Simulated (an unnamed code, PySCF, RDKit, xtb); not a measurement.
# CH4NNaO: a search for the lowest isomer, part 2 of 2

Given the formula CH4NNaO and nothing else, which arrangement of the atoms is the most stable in the gas at 298.15 K, and what are its properties?

xtb, the unnamed code and PySCF; isolated molecules. The steps go on from the part before.

### 12 Density, orbitals and dipole (PBE0/def2-TZVPD)

Contents of input.yaml:

```yaml
crystal:
  periodic: [false, false, false]
  atoms:
    - {symbol: C, position_ang: [-0.377773, -1.400556, 0.006207]}
    - {symbol: N, position_ang: [-1.156018, -2.384191, 0.947518]}
    - {symbol: Na, position_ang: [-2.937842, -1.764760, -0.391236]}
    - {symbol: O, position_ang: [-1.205786, -0.677501, -0.748962]}
    - {symbol: H, position_ang: [-1.204945, -1.973513, 1.882230]}
    - {symbol: H, position_ang: [-0.630503, -3.253077, 1.062914]}
    - {symbol: H, position_ang: [0.270664, -0.795995, 0.682666]}
    - {symbol: H, position_ang: [0.301130, -2.086255, -0.557757]}
basis:
  gaussian:
    orbitals: def2-TZVPD
hamiltonian:
  xc: pbe0
output: {forces: true, orbitals: {seedname: orbitals}}
```

Started as:

```
$ dft run input.yaml --threads 1 --pin off --max-ram 2610MiB --events-out events.jsonl --progress --plain --runs-dir runs
```

The log of the run, shortened:

```text
Warning: RAYON_NUM_THREADS=1 ignored (pool sized by the plan → 1); use --threads N
Functional definition: PBE0
  name "PBE0"
[...]
1071 factors; their error is unknown
[...]
mean field -9049.86437238 eV, -332.5763814666 hartree, gradient 1.4e-5 eV, S^2 0.000000; 0 other end points of the search recorded, 0 dependent functions left out
[...]
reference -9049.86441775 eV, -332.5763831340 hartree; 18, 18 occupied and 167, 167 virtual orbitals, 1071 factors
[...]
Atom 3 at    -1.205786    -0.677501    -0.748962 Å, force     0.264339    -0.222380     0.238429 eV/Å
Atom 4 at    -1.204945    -1.973513     1.882230 Å, force     0.024208    -0.095110    -0.257956 eV/Å
Atom 5 at    -0.630503    -3.253077     1.062914 Å, force    -0.126142     0.256039    -0.063118 eV/Å
Atom 6 at     0.270664    -0.795995     0.682666 Å, force    -0.090613    -0.034409    -0.125379 eV/Å
Atom 7 at     0.301130    -2.086255    -0.557757 Å, force    -0.099720     0.124146     0.012412 eV/Å
Dipole moment:    -1.020943    -0.695339     0.311089 e Å
```

Run time: 8.7 s. Hardware: 1 thread of Arm Neoverse V1, shared host.

### 13 Frequencies after a tight-binding relaxation (GFN2-xTB)

Contents of start.xyz:

```xyz
8
c464a
C     -0.377773    -1.400556     0.006207
N     -1.156018    -2.384191     0.947518
Na    -2.937842    -1.764760    -0.391236
O     -1.205786    -0.677501    -0.748962
H     -1.204945    -1.973513     1.882230
H     -0.630503    -3.253077     1.062914
H      0.270664    -0.795995     0.682666
H      0.301130    -2.086255    -0.557757
```

Started as:

```
$ xtb start.xyz --gfn 2 --ohess tight
```

The log of the run, shortened:

```text
[...]
         ::                     SUMMARY                     ::
         :::::::::::::::::::::::::::::::::::::::::::::::::::::
         :: total energy             -11.384314811840 Eh    ::
         :: gradient norm              0.000097654711 Eh/a0 ::
         :: HOMO-LUMO gap              1.678273681975 eV    ::
         ::.................................................::
         :: SCC energy               -11.476354626034 Eh    ::
         :: -> isotropic ES            0.122118437834 Eh    ::
         :: -> anisotropic ES          0.001497297607 Eh    ::
         :: -> anisotropic XC          0.002721670049 Eh    ::
         :: -> dispersion             -0.003108973147 Eh    ::
         :: repulsion energy           0.092039814194 Eh    ::
         :: add. restraining           0.000000000000 Eh    ::
         :: total charge              -0.000000000000 e     ::
         :::::::::::::::::::::::::::::::::::::::::::::::::::::
[...]
          | TOTAL ENERGY              -11.384314811840 Eh   |
          | TOTAL ENTHALPY            -11.322631153551 Eh   |
          | TOTAL FREE ENERGY         -11.357111901143 Eh   |
          | GRADIENT NORM               0.000097616907 Eh/α |
[...]
```

### 14 Electronic excitations (TD-PBE0/def2-SVPD)

An in-house driver calls PySCF's response routines at TD-PBE0/def2-SVPD; it has no typed input.

The log of the run:

```text
coarse grid: 7344 points
cycle   1  E = -332.1252884211  dE =  2.422e-01  |g| = 8.922e-01  |ddm| = 2.912e+00
cycle   2  E = -328.2950938157  dE =  3.830e+00  |g| = 2.997e+00  |ddm| = 1.180e+01
cycle   3  E = -332.2602010320  dE = -3.965e+00  |g| = 3.819e-01  |ddm| = 1.169e+01
cycle   4  E = -332.2844157478  dE = -2.421e-02  |g| = 2.673e-01  |ddm| = 5.421e-01
cycle   5  E = -332.2996925354  dE = -1.528e-02  |g| = 4.694e-02  |ddm| = 3.069e-01
cycle   6  E = -332.3000389307  dE = -3.464e-04  |g| = 2.316e-02  |ddm| = 5.813e-02
cycle   7  E = -332.3001554400  dE = -1.165e-04  |g| = 3.247e-03  |ddm| = 2.517e-02
cycle   8  E = -332.3001580115  dE = -2.571e-06  |g| = 6.830e-04  |ddm| = 4.188e-03
final grid: 66216 points
cycle   9  E = -332.3366937196  dE = -1.933e-05  |g| = 9.289e-03  |ddm| = 4.622e-02
cycle  10  E = -332.3366600012  dE =  3.372e-05  |g| = 1.612e-02  |ddm| = 1.953e-02
cycle  11  E = -332.3367099935  dE = -4.999e-05  |g| = 1.343e-03  |ddm| = 1.267e-02
cycle  12  E = -332.3367104181  dE = -4.246e-07  |g| = 2.221e-04  |ddm| = 1.340e-03
cycle  13  E = -332.3367104294  dE = -1.128e-08  |g| = 5.674e-05  |ddm| = 2.818e-04
cycle  14  E = -332.3367104299  dE = -5.024e-10  |g| = 3.069e-05  |ddm| = 8.164e-05
converged SCF energy = -332.3367104299

Static polarisability (au): isotropic 42.673, principal 37.077 43.920 47.021

Singlet excitations
state   eV       nm        f      main configurations
  1   3.0688    404.0   0.00721   H->L 0.99
  2   3.7716    328.7   0.03703   H-1->L 0.98
  3   4.3014    288.2   0.00237   H->L+1 0.95
  4   4.4289    279.9   0.01811   H->L+2 0.96
  5   4.7301    262.1   0.00311   H->L+3 0.95
  6   4.9844    248.7   0.04489   H-1->L+1 0.96
  7   5.0299    246.5   0.02339   H-1->L+2 0.98
  8   5.3756    230.6   0.00592   H-1->L+3 0.94

Triplet excitations (Tamm-Dancoff, eV): 3.0069 3.5515 4.2514
```

The roots found:

| excited state | energy (eV) | strength |
| --- | --- | --- |
| 1 | 3.069 | 0.0072 |
| 2 | 3.772 | 0.0370 |
| 3 | 4.301 | 0.0024 |
| 4 | 4.429 | 0.0181 |
| 5 | 4.730 | 0.0031 |
| 6 | 4.984 | 0.0449 |
| 7 | 5.030 | 0.0234 |
| 8 | 5.376 | 0.0059 |

### 15 NMR shieldings (GIAO PBE0/pcSseg-1)

An in-house driver calls PySCF's response routines at GIAO PBE0/pcSseg-1; it has no typed input.

The log of the run:

```text
coarse grid: 7344 points
cycle   1  E = -332.2698181779  dE =  2.754e-01  |g| = 9.359e-01  |ddm| = 2.244e+00
cycle   2  E = -329.7823685728  dE =  2.487e+00  |g| = 2.742e+00  |ddm| = 4.125e+00
cycle   3  E = -332.4103365900  dE = -2.628e+00  |g| = 3.843e-01  |ddm| = 3.940e+00
cycle   4  E = -332.4338028645  dE = -2.347e-02  |g| = 2.552e-01  |ddm| = 4.416e-01
cycle   5  E = -332.4471403563  dE = -1.334e-02  |g| = 3.371e-02  |ddm| = 1.838e-01
cycle   6  E = -332.4473008982  dE = -1.605e-04  |g| = 1.826e-02  |ddm| = 3.428e-02
cycle   7  E = -332.4473712479  dE = -7.035e-05  |g| = 3.383e-03  |ddm| = 1.368e-02
cycle   8  E = -332.4473740163  dE = -2.768e-06  |g| = 7.062e-04  |ddm| = 3.225e-03
final grid: 66216 points
cycle   9  E = -332.4801199373  dE = -1.940e-05  |g| = 1.056e-02  |ddm| = 1.491e-02
cycle  10  E = -332.4800834802  dE =  3.646e-05  |g| = 1.751e-02  |ddm| = 1.822e-02
cycle  11  E = -332.4801388421  dE = -5.536e-05  |g| = 1.604e-03  |ddm| = 1.338e-02
cycle  12  E = -332.4801393326  dE = -4.905e-07  |g| = 2.779e-04  |ddm| = 1.505e-03
cycle  13  E = -332.4801393495  dE = -1.692e-08  |g| = 6.742e-05  |ddm| = 2.567e-04
cycle  14  E = -332.4801393502  dE = -7.591e-10  |g| = 2.020e-05  |ddm| = 5.789e-05
converged SCF energy = -332.4801393502

GIAO shielding tensors (ppm)
atom      isotropic    diamagn.    paramagn.     s11        s22        s33       span
  0 C       97.861     239.876    -142.015     62.627     93.994    136.961     74.334
  1 N      190.564     316.038    -125.474    123.138    184.489    264.065    140.927
  2 Na     559.995     627.445     -67.450    535.295    557.189    587.503     52.208
  3 O      191.696     390.967    -199.271     57.749    152.994    364.344    306.595
  4 H       29.685      30.900      -1.215     25.638     26.376     37.041     11.404
  5 H       29.439      30.155      -0.716     24.489     25.877     37.951     13.462
  6 H       25.394      29.797      -4.403     19.850     25.565     30.766     10.916
  7 H       25.879      28.950      -3.072     20.485     25.686     31.465     10.980
```

Isotropic shieldings (absolute, not shifts):

| atoms | shielding (ppm) |
| --- | --- |
| C1 | 97.9 |
| N2 | 190.6 |
| Na3 | 560.0 |
| O4 | 191.7 |
| H5 | 29.68 |
| H6 | 29.44 |
| H7 | 25.39 |
| H8 | 25.88 |

### 16 The cation at the same geometry (PBE0/def2-TZVPD)

Contents of input.yaml:

```yaml
basis:
  gaussian:
    orbitals: def2-TZVPD
crystal:
  periodic: [false, false, false]
  atoms:
    - symbol: C
      position_ang: [-0.377773, -1.400556, 0.006207]
    - symbol: "N"
      position_ang: [-1.156018, -2.384191, 0.947518]
    - symbol: Na
      position_ang: [-2.937842, -1.764760, -0.391236]
    - symbol: O
      position_ang: [-1.205786, -0.677501, -0.748962]
    - symbol: H
      position_ang: [-1.204945, -1.973513, 1.882230]
    - symbol: H
      position_ang: [-0.630503, -3.253077, 1.062914]
    - symbol: H
      position_ang: [0.270664, -0.795995, 0.682666]
    - symbol: H
      position_ang: [0.301130, -2.086255, -0.557757]
total_charge: 1
magnetization:
  spin_polarized: true
  initial_magnetization: 1
hamiltonian:
  xc: {name: PBE0}
```

Started as:

```
$ dft run input.yaml --threads 1 --pin off --max-ram 2610MiB --events-out events.jsonl --progress --plain --runs-dir runs
```

The log of the run, shortened:

```text
Warning: RAYON_NUM_THREADS=1 ignored (pool sized by the plan → 1); use --threads N
[... 2 set-up lines as earlier in the session ...]
[...]
1071 factors; their error is unknown
[...]
mean field -9042.57869648 eV, -332.3086378155 hartree, gradient 2.6e-5 eV, S^2 0.755264; 2 other end points of the search recorded, 0 dependent functions left out
reference -9042.57873182 eV, -332.3086391145 hartree; 18, 17 occupied and 167, 168 virtual orbitals, 1071 factors
Total energy: -9042.57873182 eV, -332.3086391145 hartree
```

Run time: 28 s. Hardware: 1 thread of Arm Neoverse V1, shared host; peak memory 0.61 GiB.

Difference from the parent: 7.29 eV.

### 17 The anion at the same geometry (PBE0/def2-TZVPD)

Changes to input.yaml since step 16:

```diff
@@ -1,4 +1 @@
-basis:
-  gaussian:
-    orbitals: def2-TZVPD
 crystal:
@@ -8,3 +5,3 @@
       position_ang: [-0.377773, -1.400556, 0.006207]
-    - symbol: "N"
+    - symbol: N
       position_ang: [-1.156018, -2.384191, 0.947518]
@@ -22,3 +19,6 @@
       position_ang: [0.301130, -2.086255, -0.557757]
-total_charge: 1
+basis:
+  gaussian:
+    orbitals: def2-TZVPD
+total_charge: -1
 magnetization:
@@ -27,2 +27,4 @@
 hamiltonian:
-  xc: {name: PBE0}
+  xc: pbe0
+scf:
+  lower_state_search: "off"
```

Started as:

```
$ dft run input.yaml --threads 1 --pin off --max-ram 2610MiB --events-out events.jsonl --progress --plain --runs-dir runs
```

The log of the run, shortened:

```text
Warning: RAYON_NUM_THREADS=1 ignored (pool sized by the plan → 1); use --threads N
[... 2 set-up lines as earlier in the session ...]
[...]
1071 factors; their error is unknown
[...]
mean field -9050.09719518 eV, -332.5849375465 hartree, gradient 3.2e-6 eV, S^2 0.750072; 0 other end points of the search recorded, 0 dependent functions left out
reference -9050.09725352 eV, -332.5849396907 hartree; 19, 18 occupied and 166, 167 virtual orbitals, 1071 factors
Total energy: -9050.09725352 eV, -332.5849396907 hartree
Checks for a lower state left out: stability, starts, cluster_reference, orbital_swaps, neighbouring_geometries, increment
```

It took 11 s on 1 thread of Arm Neoverse V1, shared host.

Parent less the species with the added electron: 0.23 eV.

### 18 The triplet at the same geometry (PBE0/def2-TZVPD)

Contents of input.yaml:

```yaml
crystal:
  periodic: [false, false, false]
  atoms:
    - {symbol: C, position_ang: [-0.377773, -1.400556, 0.006207]}
    - {symbol: N, position_ang: [-1.156018, -2.384191, 0.947518]}
    - {symbol: Na, position_ang: [-2.937842, -1.764760, -0.391236]}
    - {symbol: O, position_ang: [-1.205786, -0.677501, -0.748962]}
    - {symbol: H, position_ang: [-1.204945, -1.973513, 1.882230]}
    - {symbol: H, position_ang: [-0.630503, -3.253077, 1.062914]}
    - {symbol: H, position_ang: [0.270664, -0.795995, 0.682666]}
    - {symbol: H, position_ang: [0.301130, -2.086255, -0.557757]}
basis:
  gaussian:
    orbitals: def2-TZVPD
magnetization:
  spin_polarized: true
  initial_magnetization: 2
hamiltonian:
  xc: pbe0
```

Started as:

```
$ dft run input.yaml --threads 1 --pin off --max-ram 2610MiB --events-out events.jsonl --progress --plain --runs-dir runs
```

The log of the run, shortened:

```text
Warning: RAYON_NUM_THREADS=1 ignored (pool sized by the plan → 1); use --threads N
[... 2 set-up lines as earlier in the session ...]
[...]
1071 factors; their error is unknown
[...]
mean field -9046.38849563 eV, -332.4486453521 hartree, gradient 2.0e-5 eV, S^2 2.005206; 5 other end points of the search recorded, 0 dependent functions left out
reference -9046.38854771 eV, -332.4486472658 hartree; 19, 17 occupied and 166, 168 virtual orbitals, 1071 factors
Total energy: -9046.38854771 eV, -332.4486472658 hartree
```

Wall time 33 s (1 thread of Arm Neoverse V1, shared host); peak memory 0.62 GiB.

It lies 3.48 eV above the singlet.

### 19 Stability of the closed-shell solution (PBE0/def2-SVP)

Contents of run.py:

```python
# CH4NNaO
from pyscf import gto, dft

mol = gto.M(
    atom='''
C     -0.377773    -1.400556     0.006207
N     -1.156018    -2.384191     0.947518
Na    -2.937842    -1.764760    -0.391236
O     -1.205786    -0.677501    -0.748962
H     -1.204945    -1.973513     1.882230
H     -0.630503    -3.253077     1.062914
H      0.270664    -0.795995     0.682666
H      0.301130    -2.086255    -0.557757
''',
    verbose=3,
    max_memory=1860,
    charge=0,
    basis='def2-svp',
    spin=0,
)

mf = dft.RKS(mol, xc='pbe0')
mf = mf.density_fit(auxbasis='def2-universal-jkfit')
mf.max_cycle = 100
mf.grids.level = 3
mf.kernel()
if not mf.converged:
    mf = mf.newton().run(mf.mo_coeff, mf.mo_occ)

e_tot = mf.e_tot
print('E(%s) = %.9f' % ('PBE0', e_tot))
mo_i, mo_e, stable_i, stable_e = mf.stability(internal=True, external=True, return_status=True)
print('stable: internal', stable_i, 'external', stable_e)
```

Started as:

```
$ OMP_NUM_THREADS=1 python run.py
```

The log of the run:

```text
converged SCF energy = -332.315908089164
E(PBE0) = -332.315908089
<class 'pyscf.df.df_jk.DFRKS'> wavefunction is stable in the internal stability analysis
<class 'pyscf.df.df_jk.DFRKS'> wavefunction is stable in the real -> complex stability analysis
<class 'pyscf.df.df_jk.DFRKS'> wavefunction is stable in the RHF/RKS -> UHF/UKS stability analysis
stable: internal True external True
```

### 20 Summary of results

The summary covers parts 1 to 2.

```
                                               quantity                                                                     value
                                 lowest structure found                                        [CH2]1[NH2][Na][O]1 ‡, singlet, C1
                                          next finalist                              NC[O][Na], singlet, 6.7 kcal/mol higher in G
              share at equilibrium, among the finalists                                                                   100.0 %
                                                 funnel  66 starts, 36 minima at GFN2-xTB, 11 screening runs, 4 relaxed, 3 ranked
harmonic wavenumbers, lowest and highest (B3LYP/6-31G*)                                                          89 and 3515 cm⁻¹
                    rotational constants, same geometry                                                 0.322, 0.2085, 0.133 cm⁻¹
                        dipole moment (PBE0/def2-TZVPD)                                                                    6.12 D
                          HOMO energy (PBE0/def2-TZVPD)                                                                  -5.03 eV
                          LUMO energy (PBE0/def2-TZVPD)                                                                  -0.96 eV
                        HOMO–LUMO gap (PBE0/def2-TZVPD)                                                                   4.07 eV
                  lowest excitation (TD-PBE0/def2-SVPD)                                                       3.07 eV (f = 0.007)
           strongest of the states computed, same level                                                       4.98 eV (f = 0.045)
    lowest triplet excitation, same level, Tamm-Dancoff                                                                   3.01 eV
                             vertical ionisation energy                                                                   7.29 eV
                             vertical electron affinity                                                                   0.23 eV
                          vertical triplet less singlet                                                                  +3.48 eV
```

The lowest structure found is `[CH2]1[NH2][Na][O]1` ‡. The next finalist is drawn with the same bonds, or is the same ion pair with the metal elsewhere. HF/STO-3G, r2SCAN-D4/def2-SVP, B3LYP/6-31G*, HF/def2-TZVP and MP2/def2-TZVP already put its bonding pattern lowest among the structures in one piece; GFN2-xTB favours the singlet [NH2][CH][O][NaH] ‡. Lowest found is not proven lowest: the search is finite, and each finalist counts with one conformer. Patterns outside the rules of the enumeration were met only by chance. Bonds to the alkali or alkaline-earth atom are largely ionic, and its place along soft bends is ill-defined.

‡ marks the bonded skeleton alone, with all bonds drawn single: no Lewis structure was assigned that passes a check against the bond lengths.
